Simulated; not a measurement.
**Sc2Pt: from a guess to a relaxed structure**

Aim: relax a trial structure of Sc2Pt and see where it ends.

Method: DFT PBE, scalar-relativistic, plane waves, PAW.

## 1. The system as given

The structure is cubic, space group Fm-3m (No. 225). Conventional cell: a = 5.980 Å, b = 5.980 Å, c = 5.980 Å, α = 90.00°, β = 90.00°, γ = 90.00°. Around Sc (site symmetry -43m) lie 4 Pt at 2.59 Å. Pt (site symmetry m-3m) has 8 Sc at 2.59 Å as nearest neighbours.

Structure file:

```cif
data_structure
_symmetry_space_group_name_H-M 'P 1'
_symmetry_Int_Tables_number 1
_cell_length_a 4.2284
_cell_length_b 4.2284
_cell_length_c 4.2284
_cell_angle_alpha 60.000
_cell_angle_beta 60.000
_cell_angle_gamma 60.000
_cell_volume 53.46
loop_
_atom_site_label
_atom_site_type_symbol
_atom_site_fract_x
_atom_site_fract_y
_atom_site_fract_z
_atom_site_occupancy
Sc1 Sc 0.25000 0.25000 0.25000 1
Sc2 Sc 0.75000 0.75000 0.75000 1
Pt1 Pt 0.00000 0.00000 0.00000 1
```

A structure generator made this guess: species swapped into a database cell of Li2S (Fm-3m, No. 225), with Sc on the Li sites and Pt on the S sites. Lengths come from tabulated atomic sizes and are only a guess.

## 2. Probe: one point on a coarse mesh

The input, input.yaml:

```yaml
crystal:
  lattice:
    - [0.0, 2.98995008, 2.98995008]
    - [2.98995008, 0.0, 2.98995008]
    - [2.98995008, 2.98995008, 0.0]
  atoms:
    - { symbol: Sc, position: [0.25, 0.25, 0.25] }
    - { symbol: Sc, position: [0.75, 0.75, 0.75] }
    - { symbol: Pt, position: [0.0, 0.0, 0.0] }
basis:
  ecutwfc: 420
kpoints:
  mp_grid: { grid: [6, 6, 6] }
hamiltonian:
  xc: pbe
scf:
  occupations: { method: gaussian, width: 0.1 }
  lower_state_search: "off"
output:
  forces: true
  stress: true
  eigenvalues: true
```

Run with:

```console
dft run input.yaml --threads 1 --pin off --max-ram 2560MiB --backend cpu --events-out ev --progress --plain --runs-dir out
```

What it wrote (excerpt; [...] marks lines left out):

```text
Warning: RAYON_NUM_THREADS=1 ignored (pool sized by the plan → 1); use --threads N
[...]
Pseudopotentials: kind: paw
Pseudopotential: Sc, paw, valence charge 11, recommended cutoff 420 eV (normal), Sc.paw
Pseudopotential: Pt, paw, valence charge 18, recommended cutoff 420 eV (normal), Pt.paw
Functional definition: PBE
[...]
Crystal: 3 atoms, lattice volume = 53.459 Å³
Basis set: ecut = 420 eV, 1037 PW (Γ), exchange–correlation on 60×60×60 points (8 copies of the dense FFT grid, shifted against one another)
Bands: 24, of which v1, the nominal top of the filled ones, is band 20 counted from 1 (19 counted from 0)
Symmetry: 48 space group operations
Space group: Fm-3m (ITA 225), of the structure as read, at distance tolerance 3.8e-5 Å
k-points: 16 of 216
[...]
SCF iter   1: F=—  HF=-16795.943059 eV  |F-HF|=—  |Δ(HF+E_count)|=         —  Δρ=6.53e-3  dr2=3.92e-2  ethr=1.77e-3  ⟨swp⟩=4.0  Hψ=1356  notcnv=0
[...]
SCF iter   7: F=-16795.936234 eV  HF=-16795.936234 eV  |F-HF|=2.26e-9  |Δ(HF+E_count)|=   7.84e-8  Δρ=3.87e-6  dr2=6.85e-9  ethr=2.50e-10  ⟨swp⟩=4.1  Hψ=1236  notcnv=0
[...]
SCF converged after 7 iterations
Free energy (F): -16795.936234 eV
[...]
E sigma→0 (E₀):  -16795.927210 eV
Entropy (-TS):   -0.018048 eV (-6.016 meV/atom)
Fermi energy:    15.932527 eV
[...]
--- Forces (eV/Å), atoms counted from 1 ---
  atom   1  Sc    -0.00000000     0.00000000    -0.00000000
  atom   2  Sc     0.00000000     0.00000000    -0.00000000
  atom   3  Pt    -0.00000000     0.00000000     0.00000000
[...]
--- Stress (GPa, compression-positive) ---
       34.030769       0.000000       0.000000
       -0.000000      34.030769       0.000000
        0.000000       0.000000      34.030769
  P = ⅓ Tr σ = 34.0308 GPa (340.308 kbar)
--- Band table (eV; the first three rows and the last of 16) ---
  k-point 0: bands = ["-83.6316", "-37.8854", "-37.8854", "-37.8854", "-33.3627", "-33.1819", "-12.2171", "-12.2171", "-12.2171", "-11.7965", "-11.7965", "-11.7965", "8.4952", "10.7642", "10.7642", "11.3941", "11.3941", "11.3941", "14.7623", "14.7623", "14.7623", "17.4126", "17.4126", "20.0274"]
[...]
```

It took 1.5 s on 1 thread of Arm Neoverse V1, shared host; peak memory 0.31 GiB.

From the probe: pressure 34.0 GPa, largest force 0.00 eV/Å, gap on this mesh none (metal). A cheap, loose relaxation comes first.

## 3. A loose first relaxation

Changes to input.yaml since step 2:

```diff
@@ -22 +22,6 @@
   eigenvalues: true
+relax:
+  adjacent_minimum: "off"
+  f_tol: 0.04
+  max_steps: 70
+  cell: { stress_tol: 0.4 }
```

Run with:

```console
dft run input.yaml --threads 1 --pin off --max-ram 2560MiB --backend cpu --events-out ev --progress --plain --runs-dir out
```

What it wrote:

```text
Warning: RAYON_NUM_THREADS=1 ignored (pool sized by the plan → 1); use --threads N
Engine: dft, aarch64-unknown-linux-gnu
[... 4 set-up lines as earlier in the session ...]
  parameter kappa = 0.804
  parameter beta = 0.06672455060314922
  exchange = pbe_x(kappa = kappa, mu = beta*pi^2/3)
  correlation = pbe_c(beta = beta)
Crystal: 3 atoms, lattice volume = 53.459 Å³
Basis set: ecut = 420 eV, 1037 PW (Γ), exchange–correlation on 60×60×60 points (8 copies of the dense FFT grid, shifted against one another)
Bands: 24, of which v1, the nominal top of the filled ones, is band 20 counted from 1 (19 counted from 0)
[... 2 set-up lines as earlier in the session ...]
k-points: 16 of 216
Non-local potential: Sc, projectors of the file, l = 0: 3, l = 1: 2, l = 2: 3, l = 3: 1
Non-local potential: Pt, projectors of the file, l = 0: 3, l = 1: 2, l = 2: 2, l = 3: 1
PAW form: soft (Blöchl's): semilocal exchange-correlation on the pseudo side does not see the compensation charge
PAW one-centre angular grid: Sc, 590 points (default); XC on 64 Gauss nodes
PAW one-centre angular grid: Pt, 590 points (default); XC on 64 Gauss nodes
Initial density: superposition of atomic densities (neutral atoms: chi_scale 0, normalization atom), corrected by the library's trained network
Initial wavefunctions: pseudopotential atomic-orbital guess
Functional: x = pbe(κ = 0.804, μ = 0.2195149727645171), c = pbe(β = 0.06672455060314922)
SCF iter   1: F=—  HF=-16795.943059 eV  |F-HF|=—  |Δ(HF+E_count)|=         —  Δρ=6.53e-3  dr2=3.92e-2  ethr=1.77e-3  ⟨swp⟩=4.0  Hψ=1356  notcnv=0
preconditioner: auto → Kerker (q_TF=auto, 2.600 Å⁻¹)  [metal: Δε(μ)=0.062 eV  Ē_g=5.130 eV  σ=0.100 eV  W_gap=0.33  n_scr=14 (ndim 8)  ℏωp=20.3 eV  f_vac=0.000  D(μ)=3.66/eV (n_scr^D=50)]
SCF iter   2: F=—  HF=-16795.936253 eV  |F-HF|=—  |Δ(HF+E_count)|=   6.81e-3  Δρ=1.50e-3  dr2=9.42e-4  ethr=9.79e-5  ⟨swp⟩=2.2  Hψ=594  notcnv=0
SCF iter   3: F=—  HF=-16795.936222 eV  |F-HF|=—  |Δ(HF+E_count)|=   3.04e-5  Δρ=8.62e-4  dr2=3.16e-4  ethr=2.36e-6  ⟨swp⟩=2.1  Hψ=457  notcnv=0
SCF iter   4: F=—  HF=-16795.936246 eV  |F-HF|=—  |Δ(HF+E_count)|=   2.35e-5  Δρ=1.58e-4  dr2=2.50e-5  ethr=7.90e-7  ⟨swp⟩=2.1  Hψ=532  notcnv=0
SCF iter   5: F=—  HF=-16795.936235 eV  |F-HF|=—  |Δ(HF+E_count)|=   1.13e-5  Δρ=5.87e-5  dr2=2.98e-6  ethr=6.25e-8  ⟨swp⟩=2.0  Hψ=466  notcnv=0
SCF iter   6: F=—  HF=-16795.936234 eV  |F-HF|=—  |Δ(HF+E_count)|=   3.05e-7  Δρ=1.65e-5  dr2=1.55e-7  ethr=7.44e-9  ⟨swp⟩=2.1  Hψ=481  notcnv=0
SCF iter   7: F=-16795.936234 eV  HF=-16795.936234 eV  |F-HF|=2.25e-9  |Δ(HF+E_count)|=   7.84e-8  Δρ=3.87e-6  dr2=6.85e-9  ethr=2.50e-10  ⟨swp⟩=4.1  Hψ=1236  notcnv=0
SCF 1 converged in 7 iterations: F = -16795.936234 eV  dr2 = 6.85e-9
relax step   1: F+E_penalty+E_count = -16795.93623448 eV  Δ(F+E_penalty+E_count) = +0.000e0 eV  max|allowed force component| = 8.866e-18 eV/Å  Δτ_max = 0.0000 Å  P = +34.031 GPa  Ω = 53.459 Å³  (7 SCF iters, dr2 threshold 1.00e-7 eV, accepted)
Crystal: 3 atoms, lattice volume = 61.665 Å³
Basis set: ecut = 420 eV, 1243 PW (Γ), exchange–correlation on 60×60×60 points (8 copies of the dense FFT grid, shifted against one another)
Initial density: handed on by an earlier stage of this run
Initial wavefunctions: those handed on with the density
iter 1 solved again at ethr=2.07e-3 eV; its pass at ethr=3.10e-3 eV (dr2=8.27e-1 eV) is discarded
SCF iter   1: F=—  HF=-16797.151525 eV  |F-HF|=—  |Δ(HF+E_count)|=         —  Δρ=2.63e-2  dr2=8.34e-1  ethr=2.07e-3  ⟨swp⟩=1.0  Hψ=2238  notcnv=0
preconditioner: auto → none  [insulator: Δε(μ)=0.118 eV  Ē_g=5.005 eV  σ=0.100 eV  W_gap=0.59  n_scr=14 (ndim 8)  ℏωp=18.9 eV  f_vac=0.002  D(μ)=2.31/eV (n_scr^D=14)  ε∞_Penn≈15.3]
SCF iter   2: F=—  HF=-16797.001550 eV  |F-HF|=—  |Δ(HF+E_count)|=   1.50e-1  Δρ=8.10e-3  dr2=2.89e-2  ethr=2.07e-3  ⟨swp⟩=2.2  Hψ=581  notcnv=0
SCF iter   3: F=—  HF=-16796.996214 eV  |F-HF|=—  |Δ(HF+E_count)|=   5.34e-3  Δρ=2.66e-3  dr2=3.00e-3  ethr=7.22e-5  ⟨swp⟩=2.0  Hψ=595  notcnv=0
SCF iter   4: F=—  HF=-16796.996119 eV  |F-HF|=—  |Δ(HF+E_count)|=   9.57e-5  Δρ=7.12e-4  dr2=1.49e-4  ethr=7.50e-6  ⟨swp⟩=2.0  Hψ=512  notcnv=0
SCF iter   5: F=—  HF=-16796.996179 eV  |F-HF|=—  |Δ(HF+E_count)|=   6.04e-5  Δρ=1.27e-4  dr2=5.54e-6  ethr=3.73e-7  ⟨swp⟩=2.0  Hψ=700  notcnv=0
SCF iter   6: F=-16796.996183 eV  HF=-16796.996183 eV  |F-HF|=6.87e-8  |Δ(HF+E_count)|=   4.34e-6  Δρ=1.58e-5  dr2=1.48e-7  ethr=7.50e-10  ⟨swp⟩=5.4  Hψ=1542  notcnv=0
SCF 2 converged in 6 iterations: F = -16796.996183 eV  dr2 = 1.48e-7
relax step   2: F+E_penalty+E_count = -16796.99618341 eV  Δ(F+E_penalty+E_count) = -1.060e0 eV  max|allowed force component| = 7.247e-17 eV/Å  Δτ_max = 0.0000 Å  P = +10.022 GPa  Ω = 61.665 Å³  energy of the carried Pulay correction = -2.777e-3 eV  (6 SCF iters, dr2 threshold 3.00e-7 eV, accepted)
Crystal: 3 atoms, lattice volume = 65.877 Å³
iter 1 solved again at ethr=4.79e-4 eV; its pass at ethr=3.10e-3 eV (dr2=1.91e-1 eV) is discarded
SCF iter   1: F=—  HF=-16797.186081 eV  |F-HF|=—  |Δ(HF+E_count)|=         —  Δρ=1.23e-2  dr2=1.96e-1  ethr=4.79e-4  ⟨swp⟩=1.0  Hψ=2002  notcnv=0
preconditioner: auto → none  [insulator: Δε(μ)=0.149 eV  Ē_g=4.534 eV  σ=0.100 eV  W_gap=0.69  n_scr=14 (ndim 8)  ℏωp=18.3 eV  f_vac=0.003  D(μ)=2.30/eV (n_scr^D=14)  ε∞_Penn≈17.3]
SCF iter   2: F=—  HF=-16797.153402 eV  |F-HF|=—  |Δ(HF+E_count)|=   3.27e-2  Δρ=3.38e-3  dr2=5.02e-3  ethr=4.79e-4  ⟨swp⟩=2.1  Hψ=578  notcnv=0
SCF iter   3: F=—  HF=-16797.152512 eV  |F-HF|=—  |Δ(HF+E_count)|=   8.90e-4  Δρ=1.16e-3  dr2=5.24e-4  ethr=1.26e-5  ⟨swp⟩=2.0  Hψ=595  notcnv=0
SCF iter   4: F=—  HF=-16797.152515 eV  |F-HF|=—  |Δ(HF+E_count)|=   3.11e-6  Δρ=3.04e-4  dr2=3.04e-5  ethr=1.31e-6  ⟨swp⟩=2.1  Hψ=518  notcnv=0
SCF iter   5: F=—  HF=-16797.152534 eV  |F-HF|=—  |Δ(HF+E_count)|=   1.91e-5  Δρ=5.05e-5  dr2=1.12e-6  ethr=7.61e-8  ⟨swp⟩=2.0  Hψ=694  notcnv=0
SCF iter   6: F=-16797.152535 eV  HF=-16797.152535 eV  |F-HF|=1.55e-9  |Δ(HF+E_count)|=   7.17e-7  Δρ=5.43e-6  dr2=1.47e-8  ethr=7.50e-10  ⟨swp⟩=5.1  Hψ=1478  notcnv=0
SCF 3 converged in 6 iterations: F = -16797.152535 eV  dr2 = 1.47e-8
relax step   3: F+E_penalty+E_count = -16797.15253514 eV  Δ(F+E_penalty+E_count) = -1.564e-1 eV  max|allowed force component| = 4.973e-17 eV/Å  Δτ_max = 0.0000 Å  P = +2.350 GPa  Ω = 65.877 Å³  energy of the carried Pulay correction = -4.056e-3 eV  (6 SCF iters, dr2 threshold 3.00e-7 eV, accepted)
Crystal: 3 atoms, lattice volume = 67.614 Å³
Basis set: ecut = 420 eV, 1363 PW (Γ), exchange–correlation on 60×60×60 points (8 copies of the dense FFT grid, shifted against one another)
iter 1 solved again at ethr=7.40e-5 eV; its pass at ethr=3.10e-3 eV (dr2=2.96e-2 eV) is discarded
SCF iter   1: F=—  HF=-16797.168470 eV  |F-HF|=—  |Δ(HF+E_count)|=         —  Δρ=4.82e-3  dr2=3.12e-2  ethr=7.40e-5  ⟨swp⟩=1.0  Hψ=1963  notcnv=0
preconditioner: auto → none  [insulator: Δε(μ)=0.145 eV  Ē_g=4.328 eV  σ=0.100 eV  W_gap=0.68  n_scr=14 (ndim 8)  ℏωp=18.1 eV  f_vac=0.003  D(μ)=2.39/eV (n_scr^D=14)  ε∞_Penn≈18.4]
SCF iter   2: F=—  HF=-16797.163452 eV  |F-HF|=—  |Δ(HF+E_count)|=   5.02e-3  Δρ=1.24e-3  dr2=6.46e-4  ethr=7.40e-5  ⟨swp⟩=2.0  Hψ=510  notcnv=0
SCF iter   3: F=—  HF=-16797.163336 eV  |F-HF|=—  |Δ(HF+E_count)|=   1.16e-4  Δρ=4.34e-4  dr2=7.15e-5  ethr=1.61e-6  ⟨swp⟩=2.0  Hψ=632  notcnv=0
SCF iter   4: F=—  HF=-16797.163338 eV  |F-HF|=—  |Δ(HF+E_count)|=   2.28e-6  Δρ=1.22e-4  dr2=5.25e-6  ethr=1.79e-7  ⟨swp⟩=2.3  Hψ=578  notcnv=0
iter 5 did not close the SCF: its close was put off for the readings that it lacked (scf_convergence_deferred on its scf_iter line)
SCF iter   5: F=-16797.163339 eV  HF=-16797.163339 eV  |F-HF|=7.53e-8  |Δ(HF+E_count)|=   7.25e-7  Δρ=1.94e-5  dr2=1.64e-7  ethr=1.31e-8  ⟨swp⟩=2.4  Hψ=632  notcnv=0
SCF iter   6: F=-16797.163339 eV  HF=-16797.163339 eV  |F-HF|=6.80e-10  |Δ(HF+E_count)|=   1.06e-7  Δρ=1.72e-6  dr2=1.18e-9  ethr=4.11e-10  ⟨swp⟩=2.1  Hψ=1219  notcnv=0
SCF 4 converged in 6 iterations: F = -16797.163339 eV  dr2 = 1.18e-9
relax step   4: F+E_penalty+E_count = -16797.16333885 eV  Δ(F+E_penalty+E_count) = -1.080e-2 eV  max|allowed force component| = 8.134e-17 eV/Å  Δτ_max = 0.0000 Å  P = -0.214 GPa  Ω = 67.614 Å³  energy of the carried Pulay correction = -4.557e-3 eV  (6 SCF iters, dr2 threshold 3.00e-7 eV, accepted)
Basis set: ecut = 420 eV, 1363 PW (Γ), exchange–correlation on 64×64×64 points (8 copies of the dense FFT grid, shifted against one another)
Initial wavefunctions: pseudopotential atomic-orbital guess (no wavefunctions were taken with the density)
iter 1 solved again at ethr=7.21e-8 eV; its pass at ethr=3.10e-3 eV (dr2=2.89e-5 eV) is discarded
SCF iter   1: F=—  HF=-16797.168522 eV  |F-HF|=—  |Δ(HF+E_count)|=         —  Δρ=5.71e-4  dr2=1.77e-5  ethr=7.21e-8  ⟨swp⟩=3.0  Hψ=2323  notcnv=0
preconditioner: auto → none  [insulator: Δε(μ)=0.139 eV  Ē_g=4.263 eV  σ=0.100 eV  W_gap=0.66  n_scr=14 (ndim 8)  ℏωp=18.1 eV  f_vac=0.001  D(μ)=2.53/eV (n_scr^D=14)  ε∞_Penn≈19.0]
SCF iter   2: F=—  HF=-16797.169132 eV  |F-HF|=—  |Δ(HF+E_count)|=   6.09e-4  Δρ=2.82e-4  dr2=3.96e-6  ethr=4.43e-8  ⟨swp⟩=2.0  Hψ=489  notcnv=0
SCF iter   3: F=—  HF=-16797.169314 eV  |F-HF|=—  |Δ(HF+E_count)|=   1.82e-4  Δρ=7.23e-5  dr2=8.12e-7  ethr=9.91e-9  ⟨swp⟩=2.0  Hψ=513  notcnv=0
SCF iter   4: F=—  HF=-16797.169325 eV  |F-HF|=—  |Δ(HF+E_count)|=   1.10e-5  Δρ=4.53e-6  dr2=6.99e-9  ethr=2.03e-9  ⟨swp⟩=2.0  Hψ=484  notcnv=0
iter 5 did not close the SCF: its close was put off for the readings that it lacked (scf_convergence_deferred on its scf_iter line)
SCF iter   5: F=-16797.169325 eV  HF=-16797.169325 eV  |F-HF|=2.40e-10  |Δ(HF+E_count)|=   1.99e-8  Δρ=1.06e-6  dr2=4.91e-10  ethr=1.75e-11  ⟨swp⟩=2.0  Hψ=706  notcnv=0
SCF iter   6: F=-16797.169325 eV  HF=-16797.169325 eV  |F-HF|=1.35e-10  |Δ(HF+E_count)|=  1.42e-10  Δρ=3.00e-7  dr2=1.23e-11  ethr=1.23e-12  ⟨swp⟩=2.0  Hψ=1314  notcnv=0
SCF 5 converged in 6 iterations: F = -16797.169325 eV  dr2 = 1.23e-11
relax step   5: F+E_penalty+E_count = -16797.16932498 eV  Δ(F+E_penalty+E_count) = -5.986e-3 eV  max|allowed force component| = 8.057e-17 eV/Å  Δτ_max = 0.0000 Å  P = -0.072 GPa  Ω = 67.614 Å³  stress off target by 7.17e-2 GPa  SCF on the basis re-selected at this cell (its energy is not comparable with the rows above)  (6 SCF iters)
basis re-selected at this cell: Δ(F+E_penalty+E_count) = -5.986e-3 eV, ΔP = +0.142 GPa vs the last step (what re-selecting the basis moved, of the pressure what is left beyond the Pulay correction that the steps carried, after the strain that the cell walked since its last selection, with what the two solves' SCF thresholds leave and, on support functions, any second-order correction that the steps lacked; it is no measure of the basis error at this ecutwfc). The dense FFT grid was sized anew with the basis: this SCF ran on 32×32×32 points, the steps before it on 30×30×30, so part of this shift can come from that change (see relax.cell in the input reference). This SCF's stress stands 7.17e-2 GPa from its target on what of the cell is left free (relax.cell.stress_tol is 4.00e-1 GPa) and its largest allowed force component is 8.06e-17 eV/Å (relax.f_tol is 4.00e-2 eV/Å): within both
SCF converged after 6 iterations
Free energy (F): -16797.169325 eV
Harris-Foulkes:  -16797.169325 eV  (|F-HF|=1.35e-10)
Internal energy: -16797.156676 eV  (E = F + TS)
E sigma→0 (E₀):  -16797.163000 eV
Entropy (-TS):   -0.012649 eV (-4.216 meV/atom)
Fermi energy:    11.931524 eV
--- Per-component energies (eV) ---
  E_band       = -629.852862
  E_kinetic    = 1159.800221
  E_local      = -4118.135119  (includes V_loc(G=0)·N_el)
  E_nonlocal   = 362.143345
  E_hartree    = 1525.078992
  E_xc         = -471.898518
  E_vxc        = -562.984495  (∫ρ·V_xc dr)
  E_paw        = -11364.304989  (= ΣΔE_a)
  E_vpaw       = -520.835030  (= ΣTr[D̂ρ^β])
  E_aug_tail   = 0.000210  (compensation charges beyond the density's cutoff)
  E_ewald      = -3889.840819
  E_smearing   = -0.012649  (= −TS)
  E_closure    = 0.000000  (closes the sum)
  Σ components = -16797.169325   (vs F -16797.169325, Δ=0.00e0)
--- Forces (eV/Å), atoms counted from 1 ---
  atom   1  Sc    -0.00000000     0.00000000     0.00000000
  atom   2  Sc     0.00000000    -0.00000000    -0.00000000
  atom   3  Pt    -0.00000000     0.00000000    -0.00000000
  max |Σ_I F_I| component: 2.89e-17 eV/Å
--- Stress (GPa, compression-positive) ---
       -0.071745      -0.000000       0.000000
       -0.000000      -0.071745       0.000000
        0.000000      -0.000000      -0.071745
  P = ⅓ Tr σ = -0.0717 GPa (-0.717 kbar)
--- Band table (eV; the first three rows and the last of 16) ---
  k-point 0: bands = ["-86.9040", "-41.0978", "-41.0978", "-41.0978", "-37.8842", "-37.8173", "-16.5746", "-16.5746", "-16.5746", "-16.3871", "-16.3871", "-16.3871", "5.3792", "8.0229", "8.0229", "8.2290", "8.2290", "8.2290", "11.2363", "11.2363", "11.2363", "13.0942", "13.0942", "15.1411"]
  k-point 1: bands = ["-86.9040", "-41.0987", "-41.0979", "-41.0979", "-37.8786", "-37.8217", "-16.5623", "-16.5623", "-16.5619", "-16.4049", "-16.4000", "-16.4000", "5.7103", "8.0757", "8.0757", "8.1746", "8.2209", "8.2209", "10.9369", "11.4197", "11.4197", "13.1145", "13.1145", "14.6904"]
  k-point 2: bands = ["-86.9040", "-41.1005", "-41.0980", "-41.0980", "-37.8648", "-37.8329", "-16.5305", "-16.5287", "-16.5287", "-16.4461", "-16.4349", "-16.4349", "6.5445", "8.1299", "8.1310", "8.1310", "8.2665", "8.2665", "10.1564", "11.8377", "11.8377", "13.2555", "13.2555", "13.9382"]
  k-point 15: bands = ["-86.9040", "-41.1012", "-41.0992", "-41.0982", "-37.8514", "-37.8433", "-16.6248", "-16.6009", "-16.5374", "-16.4275", "-16.3664", "-16.3540", "7.7353", "7.8889", "8.0053", "8.0367", "8.2795", "8.6066", "10.2725", "11.8466", "12.4613", "12.5212", "13.0971", "13.2629"]
--- Relaxed structure (4 steps of the walk, 4 accepted, 1 SCFs on fresh bases) ---
  F+E_penalty+E_count = -16797.16932498 eV   max|allowed force component| = 8.057e-17 eV/Å   (the final SCF, on the basis selected at the relaxed cell)
  cell:  # Å, volume = 67.6136 Å³
    - [1.8088570833452764e-33, 3.233464044093947, 3.233464044093947]
    - [3.233464044093947, 5.270525329852955e-34, 3.233464044093947]
    - [3.233464044093947, 3.233464044093947, -5.254602408923571e-35]
  atoms:
    - { symbol: Sc, position: [0.25, 0.25, 0.25] }
    - { symbol: Sc, position: [0.75, 0.75, 0.75] }
    - { symbol: Pt, position: [-8.868032010447888e-34, 7.09442560835831e-34, 2.6941819318500694e-33] }
```

Run time: 8.4 s. Hardware: 1 thread of Arm Neoverse V1, shared host; peak memory 0.34 GiB.

The steps of the relaxation:

| step | energy from step 1 (eV/cell) | largest force component (eV/Å) | pressure (GPa) | volume (Å³) |
| --- | --- | --- | --- | --- |
| 1 | 0.0000 | 0.0000 | 34.03 | 53.46 |
| 2 | -1.0599 | 0.0000 | 10.02 | 61.66 |
| 3 | -1.2163 | 0.0000 | 2.35 | 65.88 |
| 4 | -1.2271 | 0.0000 | -0.21 | 67.61 |
| 5 | -1.2331 | 0.0000 | -0.07 | 67.61 |

Step 1 is the start. Step 5 repeats the geometry before it on a plane-wave basis chosen anew for that cell, so its energy need not be comparable with the rows above.

Lengths and angles in the start's conventional setting:

|  | before | after | change |
| --- | --- | --- | --- |
| a (Å) | 5.980 | 6.467 | +8.1 % |
| b (Å) | 5.980 | 6.467 | +8.1 % |
| c (Å) | 5.980 | 6.467 | +8.1 % |
| volume (Å³/atom) | 17.82 | 22.54 | +26.5 % |
| shortest distance (Å) | 2.589 | 2.800 | +8.1 % |
| space group (0.01 Å) | Fm-3m | Fm-3m | same |

The run keeps the 48 symmetry operations of the start, so it could not have lowered the symmetry.

## 4. Spin check on a coarse mesh

The input, input.yaml:

```yaml
crystal:
  lattice:
    - [0.0, 3.2334640441, 3.2334640441]
    - [3.2334640441, 0.0, 3.2334640441]
    - [3.2334640441, 3.2334640441, 0.0]
  atoms:
    - { symbol: Sc, position: [0.25, 0.25, 0.25], spin: 1.0 }
    - { symbol: Sc, position: [0.75, 0.75, 0.75], spin: 1.0 }
    - { symbol: Pt, position: [0.0, 0.0, 0.0] }
basis:
  ecutwfc: 420
kpoints:
  mp_grid: { grid: [6, 6, 6] }
hamiltonian:
  xc: pbe
scf:
  occupations: { method: gaussian, width: 0.1 }
  lower_state_search: "off"
output:
  forces: true
  stress: true
  eigenvalues: true
  populations: true
magnetization:
  spin_polarized: true
```

Run with:

```console
dft run input.yaml --threads 1 --pin off --max-ram 2560MiB --backend cpu --events-out ev --progress --plain --runs-dir out
```

What it wrote (excerpt; [...] marks lines left out):

```text
[...]
SCF converged after 15 iterations
Magnetization: -0.0000 μB (20.0000 up, 20.0000 down)
Absolute magnetization: 0.0000 μB (∫|ρ↑−ρ↓|, with the PAW one-centre terms)
Spin contamination: 0.0000 ħ² per cell (⟨S²⟩ above its minimum at these occupations)
Per-site moments (μB) at R_I (Å): [(-1.050757351322178e-6, 1.155108076820844), (-1.0507573512717897e-6, 1.1551080768208435), (-1.4473760468996834e-7, 1.1551080768208435)]
Free energy (F): -16797.169325 eV
[...]
E sigma→0 (E₀):  -16797.163000 eV
Entropy (-TS):   -0.012649 eV (-4.216 meV/atom)
Fermi energy:    11.931523 eV
[...]
--- Forces (eV/Å), atoms counted from 1 ---
  atom   1  Sc     0.00000000     0.00000000    -0.00000000
  atom   2  Sc     0.00000000     0.00000000    -0.00000000
  atom   3  Pt    -0.00000000     0.00000000    -0.00000000
[...]
--- Stress (GPa, compression-positive) ---
       -0.071743      -0.000000      -0.000000
       -0.000000      -0.071743       0.000000
       -0.000000       0.000000      -0.071743
  P = ⅓ Tr σ = -0.0717 GPa (-0.717 kbar)
--- Band table (eV; the first three rows and the last of 32) ---
  k-point 0 ↑: bands = ["-86.9040", "-41.0978", "-41.0978", "-41.0978", "-37.8842", "-37.8173", "-16.5746", "-16.5746", "-16.5746", "-16.3871", "-16.3871", "-16.3871", "5.3792", "8.0229", "8.0229", "8.2290", "8.2290", "8.2290", "11.2363", "11.2363", "11.2363", "13.0942", "13.0942", [...]
--- Löwdin populations: 3 sites ---
  site symbol       q [e]    m [muB]
     0     Sc     10.7983    -0.0000
     1     Sc     10.7983    -0.0000
     2     Pt     18.0941     0.0000
  spilling = 0.007733 (of n_electrons = 40.000000)
```

Wall time 6.6 s (1 thread of Arm Neoverse V1, shared host); peak memory 0.35 GiB.

Site by site:

```
atom  Löwdin electrons
 Sc1             10.80
 Sc2             10.80
 Pt3             18.09
```

The Löwdin counts miss 0.31 of the 40 electrons, which the atomic orbitals do not span, so they are no charges.

The same cell is solved with trial moments on Sc. The largest site moment that stays is 0.00 μB and the cell's total 0.00 μB. The workflow keeps spin only above 0.25 μB on a site, so the next run goes without spin.

[end of part 1 of 2]
